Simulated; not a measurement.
This script for a ladder of methods at one geometry of C3H7BO, SMILES C=CBOC with the DFT code, driven from Python holds a mistake.

`methods.py`
```python
"""One geometry of C3H7BO, method by method."""

from pathlib import Path
import logging
import sys

import dft as az
from ase import Atoms
import numpy as np

logging.basicConfig(stream=sys.stdout, format="%(levelname)s %(message)s")
logger = logging.getLogger("run")
logger.setLevel(logging.INFO)

atoms = Atoms(["C", "C", "B", "O", "C", "H", "H", "H", "H", "H", "H", "H"], positions=[
    (-1.6832, 0.8511, 0.4601),
    (-1.4542, -0.4292, 0.1577),
    (-0.0234, -1.0694, 0.2604),
    (1.1358, -0.2762, 0.7069),
    (1.789, 0.2411, -0.4278),
    (-0.8848, 1.5083, 0.7923),
    (-2.6872, 1.2543, 0.3764),
    (-2.2783, -1.0556, -0.1682),
    (0.1148, -2.2177, 0.0182),
    (2.6607, 0.8373, -0.0878),
    (2.1822, -0.5718, -1.0815),
    (1.1286, 0.9277, -1.0067),
])
c3h7bo = az.Crystal.molecule_from_ase(atoms)

setup = (
    c3h7bo.calculation()
    .basis(gaussian="def2-SVP")
    .spin("collinear", total=4)
)

logger.info("functional    E (Ha)        dipole (D)   HOMO (eV)  LUMO (eV)")
for name in ["hse06", "hf", "r2scan", "cam_b3lyp", "revpbe"]:
    summary = setup.functional(name).forces().orbitals().run(threads=1, runs_dir="runs").report
    lines = Path(summary["orbitals_path"]).read_text().splitlines()
    field_of = lambda key: [line.split("=")[1].strip() for line in lines if line.startswith(key)]
    orbitals = [(27.211386 * float(e), s, float(n)) for e, s, n in zip(field_of("Ene="), field_of("Spin="), field_of("Occup="))]
    homo = max(e for e, _, n in orbitals if n > 0.5)
    lumo = min(e for e, _, n in orbitals if n < 0.5)
    dipole = 4.803205 * np.linalg.norm(summary["charge_distribution"]["dipole_moment_e_ang"])
    logger.info(f"{name:10s} {summary['free_energy_ev'] / 27.211386246:14.6f} {dipole:9.3f} {homo:11.3f} {lumo:10.3f}")
```

```console
$ python methods.py
INFO functional    E (Ha)        dipole (D)   HOMO (eV)  LUMO (eV)
INFO hse06         -217.798174     2.160      -1.090     -5.890
INFO hf            -216.725754     4.238      -3.494     -0.244
INFO r2scan        -217.953324     2.114      -0.741     -6.207
INFO cam_b3lyp     -217.946450     2.298      -2.575     -4.432
INFO revpbe        -218.014533     1.854      -0.487     -6.257
```

No error stopped it. What is wrong with the input all the same?

The fault: the spin state is higher than the ground state's. The correction:

```diff
--- before
+++ after
@@ -30,7 +30,3 @@
 
-setup = (
-    c3h7bo.calculation()
-    .basis(gaussian="def2-SVP")
-    .spin("collinear", total=4)
-)
+setup = c3h7bo.calculation().basis(gaussian="def2-SVP")
```

The mended script runs so:

Running `python methods.py` prints:
```text
INFO functional    E (Ha)        dipole (D)   HOMO (eV)  LUMO (eV)
INFO hse06         -218.145154     1.682      -6.918     -2.160
INFO hf            -217.053464     1.806     -10.588      2.057
INFO r2scan        -218.285443     1.661      -6.069     -2.524
INFO cam_b3lyp     -218.306666     1.660      -8.744     -0.572
INFO revpbe        -218.354079     1.599      -5.674     -2.649
```

Total energies depend on the basis set; only differences at equal settings carry meaning. The geometry is a force-field or estimated start, not a minimum of this method, and the basis set is short of its limit. A lower total doesn't mark the better method: functionals have no common bound, and MP2 and coupled cluster aren't variational. Levels such as HOMO and LUMO are orbital energies: with these approximate functionals they aren't the ionisation energy and electron affinity, and their gap isn't the fundamental gap. hse06 follows the composition of plane-wave codes, whose totals differ by tens of mHa, up to about 0.1 Ha, from the form usual in Gaussian-basis programs (wpbeh). Hardware and time: 24 s on 1 thread of Intel(R) Xeon(R) Platinum 8259CL CPU @ 2.50GHz (Skylake/Cascade Lake), on a shared host, peak memory 0.35 GiB.
